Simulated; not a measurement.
# AlBrF2H2: a reaction over two bond lengths

Aim: map the energy of the system AlBrF₂ + H₂ over two coordinates, and find its wells, ridges and stiffness.

Program: an electronic-structure code. Level of theory: RKS r2SCAN-D4/def2-SVP. These are calculated values, not measurements.

### Step 1. Reference run: AlBrF₂H₂, relaxed

Input file input.yaml:

```yaml
crystal:
  periodic: [false, false, false]
  atoms:
    - { symbol: Al, position_ang: [-0.497002, -0.480571, 0.190505] }
    - { symbol: Br, position_ang: [2.26314, -0.263846, -0.28955] }
    - { symbol: F, position_ang: [-1.371079, -1.166558, -1.041407] }
    - { symbol: F, position_ang: [-0.930673, -0.498775, 1.791711] }
    - { symbol: H, position_ang: [0.701897, 0.9793, -0.339903] }
    - { symbol: H, position_ang: [-0.166183, 1.43055, -0.311355] }
basis:
  gaussian: { orbitals: def2-SVP }
hamiltonian:
  xc: r2scan
  dispersion: d4
output:
  forces: true
relax:
  f_tol: 0.02
  max_steps: 120
  constraints:
    - { distance: [0, 5] }
    - { distance: [1, 4] }
    - { distance: [0, 1] }
    - { distance: [4, 5] }
  escape_saddle: false
```

Started as:

```console
$ dft run input.yaml --threads 1 --pin off --max-ram 2560MiB --backend cpu --events-out ev --progress --plain --runs-dir out
```

The log of the run:

```text
Warning: RAYON_NUM_THREADS=1 ignored (pool sized by the plan → 1); use --threads N
The last accepted step is kept in <dir> (removed where the run ends without a failure and the disk answers)
Engine: dft, aarch64-unknown-linux-gnu
Functional definition: r2SCAN
  parameter k0 = 0.174
  parameter k1 = 0.065
  parameter a1 = 4.9479
  exchange = r2scan_x(k0 = k0, k1 = k1, a1 = a1)
  correlation = r2scan_c
950 factors; their error is unknown
mean field evaluation 1: about -82091.1880 eV, gradient 4.9e1 eV
mean field evaluation 2: about -82077.7856 eV, gradient 1.0e2 eV
mean field evaluation 4: about -82095.1665 eV, gradient 3.2e0 eV
mean field evaluation 8: about -82095.2013 eV, gradient 3.4e-2 eV
mean field evaluation 16: about -82095.1131 eV, gradient 4.7e-5 eV
mean field -82095.11312274 eV, -3016.9397611943 hartree, gradient 4.7e-5 eV, S^2 0.000000; 0 other end points of the search recorded, 0 dependent functions left out
the calculation of the forces begins
reference -82095.11313398 eV, -3016.9397616074 hartree; 34, 34 occupied and 54, 54 virtual orbitals, 950 factors
relax step   1: F+E_penalty+E_count = -82095.14004816 eV  Δ(F+E_penalty+E_count) = +0.000e0 eV  max|allowed force component| = 4.364e-1 eV/Å  Δτ_max = 0.0000 Å  (26 SCF iters, accepted)
  distance Al 0 - H 5 held at 2.003419 Å   reaction = +6.6802e-1 eV/Å
  distance Br 1 - H 4 held at 1.996353 Å   reaction = -2.2470e-1 eV/Å
  distance Al 0 - Br 1 held at 2.809948 Å   reaction = +2.0278e0 eV/Å
  distance H 4 - H 5 held at 0.978777 Å   reaction = +1.2026e0 eV/Å
these checks for a lower state are left out or cut short: starts, cluster_reference, orbital_swaps, neighbouring_geometries, increment
950 factors; their error is unknown
mean field -82095.11833825 eV, -3016.9399528609 hartree, gradient 1.4e-5 eV, S^2 0.000000; 0 other end points of the search recorded, 0 dependent functions left out
the calculation of the forces begins
reference -82095.11834951 eV, -3016.9399532745 hartree; 34, 34 occupied and 54, 54 virtual orbitals, 950 factors
relax step   2: F+E_penalty+E_count = -82095.14525754 eV  Δ(F+E_penalty+E_count) = -5.209e-3 eV  max|allowed force component| = 2.423e-1 eV/Å  Δτ_max = 0.0192 Å  (29 SCF iters, accepted)
  distance Al 0 - H 5 held at 2.003419 Å   reaction = +7.1167e-1 eV/Å
  distance Br 1 - H 4 held at 1.996353 Å   reaction = -2.7388e-1 eV/Å
  distance Al 0 - Br 1 held at 2.809948 Å   reaction = +2.1053e0 eV/Å
  distance H 4 - H 5 held at 0.978777 Å   reaction = +1.1700e0 eV/Å
these checks for a lower state are left out or cut short: starts, cluster_reference, orbital_swaps, neighbouring_geometries, increment
950 factors; their error is unknown
mean field -82095.12021201 eV, -3016.9400217204 hartree, gradient 1.3e-5 eV, S^2 0.000000; 0 other end points of the search recorded, 0 dependent functions left out
the calculation of the forces begins
reference -82095.12022328 eV, -3016.9400221344 hartree; 34, 34 occupied and 54, 54 virtual orbitals, 950 factors
relax step   3: F+E_penalty+E_count = -82095.14715380 eV  Δ(F+E_penalty+E_count) = -1.896e-3 eV  max|allowed force component| = 1.640e-2 eV/Å  Δτ_max = 0.0086 Å  (29 SCF iters, accepted)
  distance Al 0 - H 5 held at 2.003419 Å   reaction = +7.8343e-1 eV/Å
  distance Br 1 - H 4 held at 1.996353 Å   reaction = -3.4948e-1 eV/Å
  distance Al 0 - Br 1 held at 2.809948 Å   reaction = +2.2236e0 eV/Å
  distance H 4 - H 5 held at 0.978777 Å   reaction = +1.1475e0 eV/Å
950 factors; their error is unknown
mean field evaluation 32: about -82095.2031 eV, gradient 1.0e-1 eV
mean field -82095.12021201 eV, -3016.9400217204 hartree, gradient 1.3e-5 eV, S^2 0.000000; 1 other end points of the search recorded, 0 dependent functions left out
the calculation of the forces begins
reference -82095.12022328 eV, -3016.9400221344 hartree; 34, 34 occupied and 54, 54 virtual orbitals, 950 factors
Total energy: -82095.14716506 eV, -3016.9410122267 hartree
Atom 0 at    -0.495209    -0.483360     0.190813 Å, force     2.294466     0.936091    -0.576660 eV/Å
Atom 1 at     2.264561    -0.263043    -0.289746 Å, force    -1.921885    -0.400357     0.392542 eV/Å
Atom 2 at    -1.363467    -1.154721    -1.034052 Å, force     0.011533    -0.012779    -0.010226 eV/Å
Atom 3 at    -0.925999    -0.491968     1.778021 Å, force     0.014397    -0.007852     0.011018 eV/Å
Atom 4 at     0.690632     0.964214    -0.334686 Å, force    -1.283588     0.767557     0.018884 eV/Å
Atom 5 at    -0.170417     1.428978    -0.310350 Å, force     0.885077    -1.282660     0.164442 eV/Å
Dipole moment:    -0.279742     0.235114    -0.012113 e Å
```

Run time: 19 s. Hardware: 1 thread of Arm Neoverse V2, shared host; peak memory 0.14 GiB.

Along the way:

```csv
step,energy from step 1 (eV),largest force component (eV/Å)
1,0.0000,0.4364
2,-0.0052,0.2423
3,-0.0071,0.0164
```

Close pairs (by a distance rule), those that changed most:

```csv
bond,before (Å),after (Å),change (Å)
Al1–H5,1.962,1.944,-0.018
Al1–F4,1.659,1.645,-0.014
Al1–F3,1.659,1.645,-0.014
Al1–Br2,2.810,2.810,+0.000
```

### Step 2. Setting up the map

First coordinate, distance Al1–H6 (bond that forms): 7 values from 1.368 to 3.168 Å. Second coordinate, distance Al1–Br2 (bond that breaks): 7 values from 2.169 to 3.369 Å.

Relaxed at each point: all other coordinates. Energies count from a guessed transition structure relaxed with its forming and breaking bonds held. Points are written as (first, second).

Of the runs on the grid, 3 are shown in the steps below; the others differ only in the two coordinates.

### Step 3. The run at (1.824 Å, 2.169 Å)

Input file input.yaml:

```yaml
crystal:
  periodic: [false, false, false]
  atoms:
    - { symbol: Al, position_ang: [-0.057766, -0.46711, 0.119081] }
    - { symbol: Br, position_ang: [2.061241, -0.865786, -0.116351] }
    - { symbol: F, position_ang: [-1.096739, -1.004228, -1.052408] }
    - { symbol: F, position_ang: [-0.676458, -0.367028, 1.651252] }
    - { symbol: H, position_ang: [0.246422, 1.430016, -0.375313] }
    - { symbol: H, position_ang: [-0.476601, 1.274238, -0.226261] }
basis:
  gaussian: { orbitals: def2-SVP }
hamiltonian:
  xc: r2scan
  dispersion: d4
output:
  forces: true
relax:
  f_tol: 0.02
  max_steps: 50
  escape_saddle: false
  constraints: [{ distance: [0, 5] }, { distance: [0, 1] }]
scf:
  lower_state_search: "off"
```

Started as:

```console
$ dft run input.yaml --threads 1 --pin off --max-ram 2560MiB --backend cpu --events-out ev --progress --plain --runs-dir out
```

The log of the run:

```text
Warning: RAYON_NUM_THREADS=1 ignored (pool sized by the plan → 1); use --threads N
[... 8 set-up lines as earlier in the session ...]
these checks for a lower state are left out or cut short: stability, starts, cluster_reference, orbital_swaps, neighbouring_geometries, increment
950 factors; their error is unknown
mean field evaluation 1: about -82092.8683 eV, gradient 4.9e1 eV
mean field evaluation 2: about -82082.1145 eV, gradient 9.6e1 eV
mean field evaluation 4: about -82096.6130 eV, gradient 2.0e0 eV
mean field evaluation 8: about -82096.5375 eV, gradient 1.6e-2 eV
mean field evaluation 16: about -82096.5375 eV, gradient 2.1e-6 eV
mean field -82096.53748396 eV, -3016.9921055039 hartree, gradient 2.1e-6 eV, S^2 0.000000; 0 other end points of the search recorded, 0 dependent functions left out
the calculation of the forces begins
reference -82096.53749510 eV, -3016.9921059130 hartree; 34, 34 occupied and 54, 54 virtual orbitals, 950 factors
relax step   1: F+E_penalty+E_count = -82096.56291908 eV  Δ(F+E_penalty+E_count) = +0.000e0 eV  max|allowed force component| = 4.977e-1 eV/Å  Δτ_max = 0.0000 Å  (15 SCF iters, accepted)
  distance Al 0 - H 5 held at 1.824000 Å   reaction = -1.1055e0 eV/Å
  distance Al 0 - Br 1 held at 2.169000 Å   reaction = -1.1037e0 eV/Å
these checks for a lower state are left out or cut short: stability, starts, cluster_reference, orbital_swaps, neighbouring_geometries, increment
950 factors; their error is unknown
mean field -82096.49089453 eV, -3016.9903933738 hartree, gradient 8.6e-7 eV, S^2 0.000000; 0 other end points of the search recorded, 0 dependent functions left out
the calculation of the forces begins
reference -82096.49090545 eV, -3016.9903937752 hartree; 34, 34 occupied and 54, 54 virtual orbitals, 950 factors
relax step   2: F+E_penalty+E_count = -82096.51615536 eV  Δ(F+E_penalty+E_count) = +4.676e-2 eV  max|allowed force component| = 4.769e-1 eV/Å  Δτ_max = 0.1620 Å  (23 SCF iters, rejected (line search))
  distance Al 0 - H 5 held at 1.824000 Å   reaction = -5.0636e-1 eV/Å
  distance Al 0 - Br 1 held at 2.169000 Å   reaction = -1.4955e0 eV/Å
these checks for a lower state are left out or cut short: stability, starts, cluster_reference, orbital_swaps, neighbouring_geometries, increment
950 factors; their error is unknown
mean field evaluation 32: about -82096.5735 eV, gradient 8.4e-7 eV
mean field -82096.57348009 eV, -3016.9934283371 hartree, gradient 8.4e-7 eV, S^2 0.000000; 0 other end points of the search recorded, 0 dependent functions left out
the calculation of the forces begins
reference -82096.57349114 eV, -3016.9934287433 hartree; 34, 34 occupied and 54, 54 virtual orbitals, 950 factors
relax step   3: F+E_penalty+E_count = -82096.59882668 eV  Δ(F+E_penalty+E_count) = -3.591e-2 eV  max|allowed force component| = 1.891e-1 eV/Å  Δτ_max = 0.0790 Å  (17 SCF iters, accepted)
  distance Al 0 - H 5 held at 1.824000 Å   reaction = -8.3393e-1 eV/Å
  distance Al 0 - Br 1 held at 2.169000 Å   reaction = -1.2819e0 eV/Å
these checks for a lower state are left out or cut short: stability, starts, cluster_reference, orbital_swaps, neighbouring_geometries, increment
950 factors; their error is unknown
mean field -82096.57641050 eV, -3016.9935360276 hartree, gradient 1.1e-6 eV, S^2 0.000000; 0 other end points of the search recorded, 0 dependent functions left out
the calculation of the forces begins
reference -82096.57642157 eV, -3016.9935364344 hartree; 34, 34 occupied and 54, 54 virtual orbitals, 950 factors
relax step   4: F+E_penalty+E_count = -82096.60177839 eV  Δ(F+E_penalty+E_count) = -2.952e-3 eV  max|allowed force component| = 9.140e-2 eV/Å  Δτ_max = 0.0139 Å  (19 SCF iters, accepted)
  distance Al 0 - H 5 held at 1.824000 Å   reaction = -8.8097e-1 eV/Å
  distance Al 0 - Br 1 held at 2.169000 Å   reaction = -1.2158e0 eV/Å
these checks for a lower state are left out or cut short: stability, starts, cluster_reference, orbital_swaps, neighbouring_geometries, increment
950 factors; their error is unknown
mean field -82096.57693658 eV, -3016.9935553607 hartree, gradient 1.1e-6 eV, S^2 0.000000; 0 other end points of the search recorded, 0 dependent functions left out
the calculation of the forces begins
reference -82096.57694765 eV, -3016.9935557676 hartree; 34, 34 occupied and 54, 54 virtual orbitals, 950 factors
relax step   5: F+E_penalty+E_count = -82096.60231255 eV  Δ(F+E_penalty+E_count) = -5.342e-4 eV  max|allowed force component| = 4.453e-2 eV/Å  Δτ_max = 0.0026 Å  (20 SCF iters, accepted)
  distance Al 0 - H 5 held at 1.824000 Å   reaction = -8.8375e-1 eV/Å
  distance Al 0 - Br 1 held at 2.169000 Å   reaction = -1.1812e0 eV/Å
these checks for a lower state are left out or cut short: stability, starts, cluster_reference, orbital_swaps, neighbouring_geometries, increment
950 factors; their error is unknown
mean field -82096.57712970 eV, -3016.9935624578 hartree, gradient 1.1e-6 eV, S^2 0.000000; 0 other end points of the search recorded, 0 dependent functions left out
the calculation of the forces begins
reference -82096.57714077 eV, -3016.9935628647 hartree; 34, 34 occupied and 54, 54 virtual orbitals, 950 factors
relax step   6: F+E_penalty+E_count = -82096.60251255 eV  Δ(F+E_penalty+E_count) = -2.000e-4 eV  max|allowed force component| = 2.790e-2 eV/Å  Δτ_max = 0.0064 Å  (20 SCF iters, accepted)
  distance Al 0 - H 5 held at 1.824000 Å   reaction = -8.7663e-1 eV/Å
  distance Al 0 - Br 1 held at 2.169000 Å   reaction = -1.1638e0 eV/Å
these checks for a lower state are left out or cut short: stability, starts, cluster_reference, orbital_swaps, neighbouring_geometries, increment
950 factors; their error is unknown
mean field -82096.57731713 eV, -3016.9935693458 hartree, gradient 9.4e-7 eV, S^2 0.000000; 0 other end points of the search recorded, 0 dependent functions left out
the calculation of the forces begins
reference -82096.57732820 eV, -3016.9935697527 hartree; 34, 34 occupied and 54, 54 virtual orbitals, 950 factors
relax step   7: F+E_penalty+E_count = -82096.60270254 eV  Δ(F+E_penalty+E_count) = -1.900e-4 eV  max|allowed force component| = 5.257e-3 eV/Å  Δτ_max = 0.0077 Å  (13 SCF iters, accepted)
  distance Al 0 - H 5 held at 1.824000 Å   reaction = -8.7305e-1 eV/Å
  distance Al 0 - Br 1 held at 2.169000 Å   reaction = -1.1532e0 eV/Å
Total energy: -82096.60271361 eV, -3016.9945026493 hartree
Atom 0 at    -0.044390    -0.517847     0.128965 Å, force    -0.919244    -0.657316     0.297830 eV/Å
Atom 1 at     2.085087    -0.841953    -0.125679 Å, force     1.132068    -0.170108    -0.135891 eV/Å
Atom 2 at    -1.107846    -0.942854    -1.070121 Å, force    -0.000798    -0.000484    -0.001045 eV/Å
Atom 3 at    -0.686111    -0.303497     1.642771 Å, force    -0.000453     0.000041     0.001435 eV/Å
Atom 4 at     0.243299     1.388333    -0.364945 Å, force    -0.003267    -0.005257     0.001754 eV/Å
Atom 5 at    -0.489941     1.217921    -0.210992 Å, force    -0.208304     0.833125    -0.164083 eV/Å
Dipole moment:     0.139040     0.448391    -0.127301 e Å
Checks for a lower state left out: stability, starts, cluster_reference, orbital_swaps, neighbouring_geometries, increment
```

Wall time 21 s (1 thread of Arm Neoverse V2, shared host); peak memory 0.12 GiB.

The steps of the relaxation: (the energy doesn't fall at every step)

```
step  energy from step 1 (eV)  largest force component (eV/Å)
   1                   0.0000                          0.4977
   2                   0.0468                          0.4769
   3                  -0.0359                          0.1891
   4                  -0.0389                          0.0914
   5                  -0.0394                          0.0445
   6                  -0.0396                          0.0279
   7                  -0.0398                          0.0053
```

Distances of close pairs at the start and the end, largest changes first:

```
   bond  before (Å)  after (Å)  change (Å)
  H5–H6       0.754      0.768      +0.014
 Al1–F3       1.655      1.658      +0.003
 Al1–F4       1.655      1.658      +0.003
Al1–Br2       2.169      2.169      +0.000
 Al1–H6       1.824      1.824      +0.000
```

Energy on the map's scale: −33.6 kcal/mol.

(Part 1 of 2 ends here.)
